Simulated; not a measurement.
# RbNdF4: one candidate of a structure search

The task: take a trial cell of RbNdF4 to zero force and stress.

Program: an electronic-structure code. Level of theory: DFT PBE, scalar-relativistic, plane waves, PAW; 4f electrons in the core of a trivalent norm-conserving potential. These are calculated values, not measurements.

### Step 1. The starting structure

It takes space group F-43m (No. 216, cubic). The conventional cell has a = 7.529 Å, b = 7.529 Å, c = 7.529 Å, α = 90.00°, β = 90.00°, γ = 90.00°. Around Rb (site symmetry -43m) lie 12 F at 3.12 Å and 4 Nd at 3.26 Å. Around Nd (site symmetry -43m) lie 12 F at 3.12 Å and 4 Rb at 3.26 Å. F (site symmetry 3m) is surrounded by 6 F at 2.66 Å and 3 Rb at 3.12 Å and 3 Nd at 3.12 Å.

As a file:

```xyz
6
Lattice="0.0000 3.7645 3.7645 3.7645 0.0000 3.7645 3.7645 3.7645 0.0000" Properties=species:S:1:pos:R:3 pbc="T T T"
Rb    0.0000    0.0000    0.0000
Nd    1.8822    1.8822    1.8822
F     4.7056    2.8234    2.8234
F     4.7056    4.7056    4.7056
F     2.8234    4.7056    2.8234
F     2.8234    2.8234    4.7056
```

The cell is invented: species swapped into a database cell of MgCu4Sn (F-43m, No. 216), with Nd on the Mg sites, F on the Cu sites and Rb on the Sn sites. Its size is a rough estimate.

### Step 2. A first look at the guess

input.yaml

```yaml
crystal:
  lattice:
    - [0.0, 3.7644778, 3.7644778]
    - [3.7644778, 0.0, 3.7644778]
    - [3.7644778, 3.7644778, 0.0]
  atoms:
    - { symbol: Rb, position: [0.0, 0.0, 0.0] }
    - { symbol: Nd, position: [0.25, 0.25, 0.25] }
    - { symbol: F, position: [0.125, 0.625, 0.625] }
    - { symbol: F, position: [0.625, 0.625, 0.625] }
    - { symbol: F, position: [0.625, 0.125, 0.625] }
    - { symbol: F, position: [0.625, 0.625, 0.125] }
basis:
  ecutwfc: 660
kpoints:
  mp_grid: { grid: [4, 4, 4] }
hamiltonian:
  xc: pbe
  pseudopotentials:
    kind: paw
    paw: { Nd: "pseudopotentials/pbe/nc/lanthanide_3plus/Nd.nc.paw" }
scf:
  occupations: { method: gaussian, width: 0.1 }
  lower_state_search: "off"
output:
  forces: true
  stress: true
  eigenvalues: true
```

Run with:

```console
dft run input.yaml --threads 1 --pin off --max-ram 2560MiB --backend cpu --events-out ev --progress --plain --runs-dir out
```

Log, cut to the lines that bear on the results:

```text
Warning: RAYON_NUM_THREADS=1 ignored (pool sized by the plan → 1); use --threads N
Nd: read from a norm-conserving record beside PAW files; such a site has no one-centre terms, and under a hybrid no exact exchange with its core (scaled_semilocal), whatever hamiltonian.pseudopotentials.frozen_core_exchange says
[...]
Pseudopotentials: kind: paw
Pseudopotential: Rb, paw, valence charge 9, recommended cutoff 420 eV (normal), Rb.paw
Pseudopotential: Nd, nc, valence charge 11, recommended cutoff 653.07327 eV (normal), <dir>
Pseudopotential: F, paw, valence charge 7, recommended cutoff 420 eV (normal), F.paw
Functional definition: PBE
[...]
Crystal: 6 atoms, lattice volume = 106.695 Å³
Basis set: ecut = 660 eV, 4111 PW (Γ), exchange–correlation on 90×90×90 points (8 copies of the dense FFT grid, shifted against one another)
Bands: 30, of which v1, the nominal top of the filled ones, is band 24 counted from 1 (23 counted from 0)
Symmetry: 24 space group operations
Space group: F-43m (ITA 216), of the structure as read, at distance tolerance 4.7e-5 Å
k-points: 8 of 64 (time reversal used)
[...]
SCF iter   1: F=—  HF=-7556.355558 eV  |F-HF|=—  |Δ(HF+E_count)|=         —  Δρ=3.97e-1  dr2=2.59e2  ethr=3.10e-3  ⟨swp⟩=6.2  Hψ=1156  notcnv=0
[...]
SCF iter  12: F=-7541.467030 eV  HF=-7541.467030 eV  |F-HF|=1.13e-9  |Δ(HF+E_count)|=   5.47e-9  Δρ=1.50e-6  dr2=1.84e-9  ethr=3.63e-11  ⟨swp⟩=2.0  Hψ=827  notcnv=0
[...]
SCF converged after 12 iterations
Free energy (F): -7541.467030 eV
[...]
E sigma→0 (E₀):  -7541.467030 eV
Fermi energy:    6.485016 eV
[...]
--- Forces (eV/Å), atoms counted from 1 ---
  atom   1  Rb    -0.00000000    -0.00000000     0.00000000
  atom   2  Nd     0.00000000    -0.00000000    -0.00000000
  atom   3  F     -0.13071063     0.13071063     0.13071063
  atom   4  F     -0.13071063    -0.13071063    -0.13071063
  atom   5  F      0.13071063    -0.13071063     0.13071063
  atom   6  F      0.13071063     0.13071063    -0.13071063
[...]
--- Stress (GPa, compression-positive) ---
      -10.457340       0.000000      -0.000000
        0.000000     -10.457340       0.000000
        0.000000       0.000000     -10.457340
  P = ⅓ Tr σ = -10.4573 GPa (-104.573 kbar)
--- Band table (eV; the first three rows and the last of 8) ---
[...]
```

Wall time 4.6 s (1 thread of Arm Neoverse V2, shared host); peak memory 0.34 GiB.

From the probe: pressure -10.5 GPa, largest force 0.23 eV/Å, gap on this mesh 1.60 eV. A guess like this is first relaxed loosely on the coarse mesh.

### Step 3. A loose first relaxation

input.yaml: that of step 2 with these lines changed.

```diff
@@ -28 +28,6 @@
   eigenvalues: true
+relax:
+  adjacent_minimum: "off"
+  f_tol: 0.04
+  max_steps: 70
+  cell: { stress_tol: 0.4 }
```

Run with:

```console
dft run input.yaml --threads 1 --pin off --max-ram 2560MiB --backend cpu --events-out ev --progress --plain --runs-dir out
```

Log:

```text
Warning: RAYON_NUM_THREADS=1 ignored (pool sized by the plan → 1); use --threads N
Nd: read from a norm-conserving record beside PAW files; such a site has no one-centre terms, and under a hybrid no exact exchange with its core (scaled_semilocal), whatever hamiltonian.pseudopotentials.frozen_core_exchange says
Engine: dft, aarch64-unknown-linux-gnu
[... 5 set-up lines as earlier in the session ...]
  parameter kappa = 0.804
  parameter beta = 0.06672455060314922
  exchange = pbe_x(kappa = kappa, mu = beta*pi^2/3)
  correlation = pbe_c(beta = beta)
Crystal: 6 atoms, lattice volume = 106.695 Å³
Basis set: ecut = 660 eV, 4111 PW (Γ), exchange–correlation on 90×90×90 points (8 copies of the dense FFT grid, shifted against one another)
Bands: 30, of which v1, the nominal top of the filled ones, is band 24 counted from 1 (23 counted from 0)
[... 2 set-up lines as earlier in the session ...]
k-points: 8 of 64 (time reversal used)
Non-local potential: Rb, projectors of the file, l = 0: 3, l = 1: 2, l = 2: 2
Non-local potential: Nd, projectors of the file, l = 0: 2, l = 1: 2, l = 2: 2, l = 3: 1
Non-local potential: F, projectors of the file, l = 0: 2, l = 1: 2, l = 2: 1
PAW form: soft (Blöchl's): semilocal exchange-correlation on the pseudo side does not see the compensation charge
PAW one-centre angular grid: Rb, 110 points (default); XC on 64 Gauss nodes
PAW one-centre angular grid: F, 110 points (default); XC on 64 Gauss nodes
Initial density: superposition of atomic densities (chi_scale 0.1, normalization cell, long waves kept (reshape's long-wave potential 0.01 eV rms))
Initial wavefunctions: pseudopotential atomic-orbital guess
Functional: x = pbe(κ = 0.804, μ = 0.2195149727645171), c = pbe(β = 0.06672455060314922)
SCF iter   1: F=—  HF=-7556.355558 eV  |F-HF|=—  |Δ(HF+E_count)|=         —  Δρ=3.97e-1  dr2=2.59e2  ethr=3.10e-3  ⟨swp⟩=6.2  Hψ=1156  notcnv=0
preconditioner: auto → Kerker (q_TF=auto, 2.388 Å⁻¹)  [metal: Δε(μ)=0.034 eV  Ē_g=8.335 eV  σ=0.100 eV  W_gap=0.19  n_scr=26 (ndim 8)  ℏωp=22.2 eV  f_vac=0.000  D(μ)=9.39/eV (n_scr^D=112)]
SCF iter   2: F=—  HF=-7542.702943 eV  |F-HF|=—  |Δ(HF+E_count)|=    1.37e1  Δρ=5.73e-2  dr2=2.80e0  ethr=3.10e-3  ⟨swp⟩=4.5  Hψ=636  notcnv=0  defer=2
preconditioner: auto → Resta (q_TF=auto, 2.388 Å⁻¹)  ε∞=4.8  [insulator: Δε(μ)=2.269 eV  Ē_g=12.207 eV  σ=0.100 eV  W_gap=1.00  n_scr=26 (ndim 8)  ℏωp=23.8 eV  f_vac=0.000  D(μ)=0.00/eV (n_scr^D=0)  ε∞_Penn≈4.8]
SCF iter   3: F=—  HF=-7542.018470 eV  |F-HF|=—  |Δ(HF+E_count)|=   6.84e-1  Δρ=3.27e-2  dr2=1.32e0  ethr=3.10e-3  ⟨swp⟩=3.1  Hψ=385  notcnv=0  defer=8
SCF iter   4: F=—  HF=-7541.536078 eV  |F-HF|=—  |Δ(HF+E_count)|=   4.82e-1  Δρ=1.16e-2  dr2=2.60e-1  ethr=2.74e-3  ⟨swp⟩=3.0  Hψ=482  notcnv=0  defer=8
SCF iter   5: F=—  HF=-7541.484686 eV  |F-HF|=—  |Δ(HF+E_count)|=   5.14e-2  Δρ=6.33e-3  dr2=7.17e-2  ethr=5.42e-4  ⟨swp⟩=2.2  Hψ=314  notcnv=0  defer=10
SCF iter   6: F=—  HF=-7541.475595 eV  |F-HF|=—  |Δ(HF+E_count)|=   9.09e-3  Δρ=4.07e-3  dr2=3.28e-2  ethr=1.49e-4  ⟨swp⟩=1.9  Hψ=245  notcnv=0  defer=10
SCF iter   7: F=—  HF=-7541.469835 eV  |F-HF|=—  |Δ(HF+E_count)|=   5.76e-3  Δρ=2.30e-3  dr2=1.05e-2  ethr=6.83e-5  ⟨swp⟩=2.0  Hψ=280  notcnv=0  defer=8
SCF iter   8: F=—  HF=-7541.467879 eV  |F-HF|=—  |Δ(HF+E_count)|=   1.96e-3  Δρ=1.24e-3  dr2=2.95e-3  ethr=2.19e-5  ⟨swp⟩=1.2  Hψ=234  notcnv=0  defer=8
SCF iter   9: F=—  HF=-7541.467166 eV  |F-HF|=—  |Δ(HF+E_count)|=   7.12e-4  Δρ=2.85e-4  dr2=1.66e-4  ethr=6.15e-6  ⟨swp⟩=2.0  Hψ=249  notcnv=0  defer=8
SCF iter  10: F=—  HF=-7541.467116 eV  |F-HF|=—  |Δ(HF+E_count)|=   5.08e-5  Δρ=1.91e-5  dr2=3.09e-7  ethr=3.46e-7  ⟨swp⟩=2.0  Hψ=357  notcnv=0  defer=8
SCF iter  11: F=—  HF=-7541.467030 eV  |F-HF|=—  |Δ(HF+E_count)|=   8.51e-5  Δρ=5.02e-6  dr2=1.69e-8  ethr=2.08e-10  ⟨swp⟩=12.4  Hψ=1423  notcnv=0
SCF iter  12: F=-7541.467030 eV  HF=-7541.467030 eV  |F-HF|=1.10e-9  |Δ(HF+E_count)|=   5.24e-9  Δρ=1.48e-6  dr2=1.80e-9  ethr=3.52e-11  ⟨swp⟩=2.0  Hψ=836  notcnv=0
SCF 1 converged in 12 iterations: F = -7541.467030 eV  dr2 = 1.80e-9
relax step   1: F+E_penalty+E_count = -7541.46703045 eV  Δ(F+E_penalty+E_count) = +0.000e0 eV  max|allowed force component| = 1.307e-1 eV/Å  Δτ_max = 0.0000 Å  P = -10.457 GPa  Ω = 106.695 Å³  (12 SCF iters, dr2 threshold 1.00e-7 eV, accepted)
Crystal: 6 atoms, lattice volume = 91.632 Å³
Basis set: ecut = 660 eV, 3527 PW (Γ), exchange–correlation on 90×90×90 points (8 copies of the dense FFT grid, shifted against one another)
Initial density: handed on by an earlier stage of this run
Initial wavefunctions: those handed on with the density
iter 1 solved again at ethr=1.00e-3 eV; its pass at ethr=3.10e-3 eV (dr2=4.82e-1 eV) is discarded
SCF iter   1: F=—  HF=-7542.384199 eV  |F-HF|=—  |Δ(HF+E_count)|=         —  Δρ=1.95e-2  dr2=4.83e-1  ethr=1.00e-3  ⟨swp⟩=1.0  Hψ=1403  notcnv=0
preconditioner: auto → none  [insulator: Δε(μ)=1.383 eV  Ē_g=11.902 eV  σ=0.100 eV  W_gap=1.00  n_scr=14 (ndim 8)  ℏωp=25.7 eV  f_vac=0.000  D(μ)=0.00/eV (n_scr^D=0)  ε∞_Penn≈5.7]
SCF iter   2: F=—  HF=-7542.271219 eV  |F-HF|=—  |Δ(HF+E_count)|=   1.13e-1  Δρ=4.64e-3  dr2=1.03e-2  ethr=1.00e-3  ⟨swp⟩=3.0  Hψ=413  notcnv=0
SCF iter   3: F=—  HF=-7542.266940 eV  |F-HF|=—  |Δ(HF+E_count)|=   4.28e-3  Δρ=1.65e-3  dr2=1.20e-3  ethr=2.14e-5  ⟨swp⟩=2.0  Hψ=389  notcnv=0
SCF iter   4: F=—  HF=-7542.266943 eV  |F-HF|=—  |Δ(HF+E_count)|=   2.95e-6  Δρ=3.66e-4  dr2=3.24e-5  ethr=2.50e-6  ⟨swp⟩=2.8  Hψ=408  notcnv=0
SCF iter   5: F=—  HF=-7542.266896 eV  |F-HF|=—  |Δ(HF+E_count)|=   4.69e-5  Δρ=9.06e-5  dr2=4.80e-6  ethr=6.75e-8  ⟨swp⟩=2.0  Hψ=402  notcnv=0
SCF iter   6: F=-7542.266896 eV  HF=-7542.266896 eV  |F-HF|=1.01e-7  |Δ(HF+E_count)|=   1.57e-7  Δρ=1.68e-5  dr2=2.72e-7  ethr=1.25e-9  ⟨swp⟩=5.4  Hψ=1316  notcnv=0
SCF 2 converged in 6 iterations: F = -7542.266896 eV  dr2 = 2.72e-7
relax step   2: F+E_penalty+E_count = -7542.26689609 eV  Δ(F+E_penalty+E_count) = -7.999e-1 eV  max|allowed force component| = 1.246e-1 eV/Å  Δτ_max = 0.0319 Å  P = -5.546 GPa  Ω = 91.632 Å³  energy of the carried Pulay correction = +3.824e-4 eV  (6 SCF iters, dr2 threshold 6.00e-7 eV, accepted)
Crystal: 6 atoms, lattice volume = 78.244 Å³
Basis set: ecut = 660 eV, 2975 PW (Γ), exchange–correlation on 90×90×90 points (8 copies of the dense FFT grid, shifted against one another)
iter 1 solved again at ethr=9.11e-4 eV; its pass at ethr=3.10e-3 eV (dr2=4.37e-1 eV) is discarded
SCF iter   1: F=—  HF=-7542.432169 eV  |F-HF|=—  |Δ(HF+E_count)|=         —  Δρ=1.96e-2  dr2=4.37e-1  ethr=9.11e-4  ⟨swp⟩=1.0  Hψ=1413  notcnv=0
preconditioner: auto → none  [insulator: Δε(μ)=1.783 eV  Ē_g=13.607 eV  σ=0.100 eV  W_gap=1.00  n_scr=14 (ndim 8)  ℏωp=28.5 eV  f_vac=0.000  D(μ)=0.00/eV (n_scr^D=0)  ε∞_Penn≈5.4]
SCF iter   2: F=—  HF=-7542.311450 eV  |F-HF|=—  |Δ(HF+E_count)|=   1.21e-1  Δρ=5.78e-3  dr2=1.13e-2  ethr=9.11e-4  ⟨swp⟩=3.0  Hψ=419  notcnv=0
SCF iter   3: F=—  HF=-7542.307673 eV  |F-HF|=—  |Δ(HF+E_count)|=   3.78e-3  Δρ=2.05e-3  dr2=1.31e-3  ethr=2.36e-5  ⟨swp⟩=2.1  Hψ=423  notcnv=0
SCF iter   4: F=—  HF=-7542.307700 eV  |F-HF|=—  |Δ(HF+E_count)|=   2.69e-5  Δρ=3.87e-4  dr2=2.27e-5  ethr=2.72e-6  ⟨swp⟩=3.1  Hψ=438  notcnv=0
SCF iter   5: F=—  HF=-7542.307628 eV  |F-HF|=—  |Δ(HF+E_count)|=   7.12e-5  Δρ=6.09e-5  dr2=1.81e-6  ethr=4.73e-8  ⟨swp⟩=2.0  Hψ=384  notcnv=0
SCF iter   6: F=-7542.307629 eV  HF=-7542.307629 eV  |F-HF|=1.65e-8  |Δ(HF+E_count)|=   7.14e-7  Δρ=1.00e-5  dr2=5.31e-8  ethr=1.25e-9  ⟨swp⟩=7.5  Hψ=1254  notcnv=0
SCF 3 converged in 6 iterations: F = -7542.307629 eV  dr2 = 5.31e-8
relax step   3: F+E_penalty+E_count = -7542.30762914 eV  Δ(F+E_penalty+E_count) = -4.073e-2 eV  max|allowed force component| = 2.956e-1 eV/Å  Δτ_max = 0.0460 Å  P = +5.984 GPa  Ω = 78.244 Å³  energy of the carried Pulay correction = +7.748e-4 eV  (6 SCF iters, dr2 threshold 6.00e-7 eV, accepted)
Crystal: 6 atoms, lattice volume = 83.886 Å³
Basis set: ecut = 660 eV, 3215 PW (Γ), exchange–correlation on 90×90×90 points (8 copies of the dense FFT grid, shifted against one another)
iter 1 solved again at ethr=1.97e-4 eV; its pass at ethr=3.10e-3 eV (dr2=9.47e-2 eV) is discarded
SCF iter   1: F=—  HF=-7542.456067 eV  |F-HF|=—  |Δ(HF+E_count)|=         —  Δρ=8.73e-3  dr2=9.16e-2  ethr=1.97e-4  ⟨swp⟩=2.1  Hψ=1302  notcnv=0
preconditioner: auto → none  [insulator: Δε(μ)=2.541 eV  Ē_g=13.712 eV  σ=0.100 eV  W_gap=1.00  n_scr=14 (ndim 8)  ℏωp=27.5 eV  f_vac=0.000  D(μ)=0.00/eV (n_scr^D=0)  ε∞_Penn≈5.0]
SCF iter   2: F=—  HF=-7542.426798 eV  |F-HF|=—  |Δ(HF+E_count)|=   2.93e-2  Δρ=3.26e-3  dr2=3.33e-3  ethr=1.91e-4  ⟨swp⟩=2.1  Hψ=385  notcnv=0
SCF iter   3: F=—  HF=-7542.426020 eV  |F-HF|=—  |Δ(HF+E_count)|=   7.78e-4  Δρ=1.17e-3  dr2=3.53e-4  ethr=6.94e-6  ⟨swp⟩=2.2  Hψ=408  notcnv=0
SCF iter   4: F=—  HF=-7542.425985 eV  |F-HF|=—  |Δ(HF+E_count)|=   3.55e-5  Δρ=2.53e-4  dr2=1.05e-5  ethr=7.35e-7  ⟨swp⟩=2.2  Hψ=408  notcnv=0
SCF iter   5: F=—  HF=-7542.425997 eV  |F-HF|=—  |Δ(HF+E_count)|=   1.22e-5  Δρ=4.73e-5  dr2=7.63e-7  ethr=2.20e-8  ⟨swp⟩=2.2  Hψ=416  notcnv=0
SCF iter   6: F=-7542.425998 eV  HF=-7542.425998 eV  |F-HF|=5.58e-10  |Δ(HF+E_count)|=   5.10e-7  Δρ=3.24e-6  dr2=4.90e-9  ethr=1.25e-9  ⟨swp⟩=6.9  Hψ=1083  notcnv=0
SCF 4 converged in 6 iterations: F = -7542.425998 eV  dr2 = 4.90e-9
relax step   4: F+E_penalty+E_count = -7542.42599760 eV  Δ(F+E_penalty+E_count) = -1.184e-1 eV  max|allowed force component| = 4.549e-3 eV/Å  Δτ_max = 0.0284 Å  P = -0.216 GPa  Ω = 83.886 Å³  energy of the carried Pulay correction = +6.027e-4 eV  (6 SCF iters, dr2 threshold 6.00e-7 eV, accepted)
Initial wavefunctions: pseudopotential atomic-orbital guess (no wavefunctions were taken with the density)
iter 1 solved again at ethr=8.90e-7 eV; its pass at ethr=3.10e-3 eV (dr2=4.27e-4 eV) is discarded
SCF iter   1: F=—  HF=-7542.424279 eV  |F-HF|=—  |Δ(HF+E_count)|=         —  Δρ=1.84e-4  dr2=1.70e-6  ethr=8.90e-7  ⟨swp⟩=3.9  Hψ=1918  notcnv=0
preconditioner: auto → none  [insulator: Δε(μ)=2.244 eV  Ē_g=13.539 eV  σ=0.100 eV  W_gap=1.00  n_scr=14 (ndim 8)  ℏωp=27.5 eV  f_vac=0.000  D(μ)=0.00/eV (n_scr^D=0)  ε∞_Penn≈5.1]
SCF iter   2: F=—  HF=-7542.424371 eV  |F-HF|=—  |Δ(HF+E_count)|=   9.24e-5  Δρ=9.20e-5  dr2=4.21e-7  ethr=3.54e-9  ⟨swp⟩=2.5  Hψ=438  notcnv=0
SCF iter   3: F=—  HF=-7542.424374 eV  |F-HF|=—  |Δ(HF+E_count)|=   3.44e-6  Δρ=2.77e-6  dr2=4.36e-9  ethr=8.76e-10  ⟨swp⟩=2.0  Hψ=426  notcnv=0
iter 4 did not close the SCF: its close was put off for the readings that it lacked (scf_convergence_deferred on its scf_iter line)
SCF iter   4: F=-7542.424374 eV  HF=-7542.424374 eV  |F-HF|=1.18e-11  |Δ(HF+E_count)|=  5.46e-12  Δρ=1.01e-6  dr2=4.96e-10  ethr=9.09e-12  ⟨swp⟩=2.2  Hψ=434  notcnv=0
iter 5 did not close the SCF: its close was put off for the readings that it lacked (scf_convergence_deferred on its scf_iter line)
SCF iter   5: F=-7542.424374 eV  HF=-7542.424374 eV  |F-HF|=1.27e-11  |Δ(HF+E_count)|=  1.99e-10  Δρ=3.34e-7  dr2=2.33e-11  ethr=1.03e-12  ⟨swp⟩=2.0  Hψ=362  notcnv=0
SCF iter   6: F=-7542.424374 eV  HF=-7542.424374 eV  |F-HF|=1.82e-12  |Δ(HF+E_count)|=  1.82e-11  Δρ=3.78e-8  dr2=4.36e-13  ethr=1.00e-12  ⟨swp⟩=2.1  Hψ=691  notcnv=0
SCF 5 converged in 6 iterations: F = -7542.424374 eV  dr2 = 4.36e-13
relax step   5: F+E_penalty+E_count = -7542.42437446 eV  Δ(F+E_penalty+E_count) = +1.623e-3 eV  max|allowed force component| = 4.499e-3 eV/Å  Δτ_max = 0.0000 Å  P = -0.198 GPa  Ω = 83.886 Å³  stress off target by 1.98e-1 GPa  SCF on the basis re-selected at this cell (its energy is not comparable with the rows above)  (6 SCF iters)
basis re-selected at this cell: Δ(F+E_penalty+E_count) = +1.623e-3 eV, ΔP = +0.018 GPa vs the last step (what re-selecting the basis moved, of the pressure what is left beyond the Pulay correction that the steps carried, after the strain that the cell walked since its last selection, with what the two solves' SCF thresholds leave and, on support functions, any second-order correction that the steps lacked; it is no measure of the basis error at this ecutwfc). This SCF's stress stands 1.98e-1 GPa from its target on what of the cell is left free (relax.cell.stress_tol is 4.00e-1 GPa) and its largest allowed force component is 4.50e-3 eV/Å (relax.f_tol is 4.00e-2 eV/Å): within both
SCF converged after 6 iterations
Free energy (F): -7542.424374 eV
Harris-Foulkes:  -7542.424374 eV  (|F-HF|=1.82e-12)
Internal energy: -7542.424374 eV  (E = F + TS)
E sigma→0 (E₀):  -7542.424374 eV
Fermi energy:    9.748716 eV
--- Per-component energies (eV) ---
  E_band       = -127.166773
  E_kinetic    = 1253.306758
  E_local      = -2754.924515  (includes V_loc(G=0)·N_el)
  E_nonlocal   = 519.782823
  E_hartree    = 940.641445
  E_xc         = -704.964545
  E_vxc        = -726.842540  (∫ρ·V_xc dr)
  E_paw        = -3419.061703  (= ΣΔE_a)
  E_vpaw       = -299.773439  (= ΣTr[D̂ρ^β])
  E_aug_tail   = 0.001229  (compensation charges beyond the density's cutoff)
  E_ewald      = -3377.205867
  E_smearing   = -0.000000  (= −TS)
  E_closure    = 0.000000  (closes the sum)
  Σ components = -7542.424374   (vs F -7542.424374, Δ=0.00e0)
--- Forces (eV/Å), atoms counted from 1 ---
  atom   1  Rb    -0.00000000     0.00000000     0.00000000
  atom   2  Nd     0.00000000    -0.00000000    -0.00000000
  atom   3  F      0.00449949    -0.00449949    -0.00449949
  atom   4  F      0.00449949     0.00449949     0.00449949
  atom   5  F     -0.00449949     0.00449949    -0.00449949
  atom   6  F     -0.00449949    -0.00449949     0.00449949
  max |Σ_I F_I| component: 2.95e-17 eV/Å
--- Stress (GPa, compression-positive) ---
       -0.198182      -0.000000      -0.000000
       -0.000000      -0.198182       0.000000
       -0.000000       0.000000      -0.198182
  P = ⅓ Tr σ = -0.1982 GPa (-1.982 kbar)
--- Band table (eV; the first three rows and the last of 8) ---
  k-point 0: bands = ["-30.8176", "-18.4020", "-12.8054", "-11.8483", "-11.8483", "-11.8483", "-11.5652", "-11.5652", "-11.5652", "-2.6827", "-2.6827", "-2.6827", "4.4887", "4.6849", "4.6849", "5.0207", "5.0207", "5.0207", "7.4178", "7.4178", "7.4178", "8.6282", "8.6282", "8.6282", "11.7805", "11.7805", "11.7805", "12.4308", "12.4812", "12.4812"]
  k-point 1: bands = ["-30.8150", "-18.4151", "-12.8599", "-11.9661", "-11.8489", "-11.8489", "-11.5800", "-11.5800", "-11.4027", "-2.6525", "-2.6525", "-2.5435", "4.6541", "5.0172", "5.0220", "5.0220", "5.1871", "5.1871", "6.9837", "6.9837", "7.4253", "7.9500", "8.5594", "8.5594", "11.5462", "11.5969", "11.5969", "12.4497", "12.4497", "13.6177"]
  k-point 2: bands = ["-30.8124", "-18.4274", "-12.9411", "-12.0164", "-11.8468", "-11.8468", "-11.5977", "-11.5977", "-11.2692", "-2.6177", "-2.6177", "-2.4715", "4.7326", "5.1489", "5.1489", "5.6509", "5.8392", "5.8392", "6.2966", "6.2966", "7.0616", "7.4329", "8.4980", "8.4980", "10.8722", "11.7878", "11.7878", "11.9800", "11.9800", "14.2382"]
  k-point 7: bands = ["-30.8107", "-18.4349", "-12.7451", "-12.5076", "-12.0243", "-11.7117", "-11.5299", "-11.3334", "-11.2800", "-2.6711", "-2.5129", "-2.4176", "5.1942", "5.2688", "5.3990", "5.5383", "5.8216", "5.9631", "6.4206", "6.4492", "6.8970", "6.9526", "8.2688", "8.2810", "10.9759", "10.9856", "11.5711", "11.8765", "12.1607", "14.5333"]
--- Relaxed structure (4 steps of the walk, 4 accepted, 1 SCFs on fresh bases) ---
  F+E_penalty+E_count = -7542.42437446 eV   max|allowed force component| = 4.499e-3 eV/Å   (the final SCF, on the basis selected at the relaxed cell)
  cell:  # Å, volume = 83.8861 Å³
    - [1.4196004360373002e-33, 3.4744550860991983, 3.4744550860991983]
    - [3.4744550860991983, -3.2646014475189355e-33, 3.4744550860991983]
    - [3.4744550860991983, 3.4744550860991983, -1.9143274101927458e-33]
  atoms:
    - { symbol: Rb, position: [-1.536046138083076e-19, 3.072092276166133e-19, -1.5360461380830376e-19] }
    - { symbol: Nd, position: [0.25000000000000006, 0.25000000000000006, 0.25000000000000006] }
    - { symbol: F, position: [0.1282648259154444, 0.623911724694852, 0.623911724694852] }
    - { symbol: F, position: [0.623911724694852, 0.623911724694852, 0.623911724694852] }
    - { symbol: F, position: [0.623911724694852, 0.1282648259154444, 0.623911724694852] }
    - { symbol: F, position: [0.623911724694852, 0.623911724694852, 0.1282648259154444] }
```

Wall time 21 s (1 thread of Arm Neoverse V2, shared host); peak memory 0.36 GiB.

Relaxation path:

| step | energy from step 1 (eV/cell) | largest force component (eV/Å) | pressure (GPa) | volume (Å³) |
| --- | --- | --- | --- | --- |
| 1 | 0.0000 | 0.1307 | -10.46 | 106.70 |
| 2 | -0.7999 | 0.1246 | -5.55 | 91.63 |
| 3 | -0.8406 | 0.2956 | 5.98 | 78.24 |
| 4 | -0.9590 | 0.0045 | -0.22 | 83.89 |
| 5 | -0.9573 | 0.0045 | -0.20 | 83.89 |

Step 1 is the start. Step 5 repeats the geometry before it on a plane-wave basis chosen anew for that cell, so its energy need not be comparable with the rows above.

Lengths and angles in the start's conventional setting:

|  | before | after | change |
| --- | --- | --- | --- |
| a (Å) | 7.529 | 6.949 | -7.7 % |
| b (Å) | 7.529 | 6.949 | -7.7 % |
| c (Å) | 7.529 | 6.949 | -7.7 % |
| volume (Å³/atom) | 17.78 | 13.98 | -21.4 % |
| shortest distance (Å) | 2.662 | 2.435 | -8.5 % |
| space group (0.01 Å) | F-43m | F-43m | same |

Forces and stress were held to the start's 24 operations: a distortion of lower symmetry was not tested.

(Continued in part 2 of 2.)
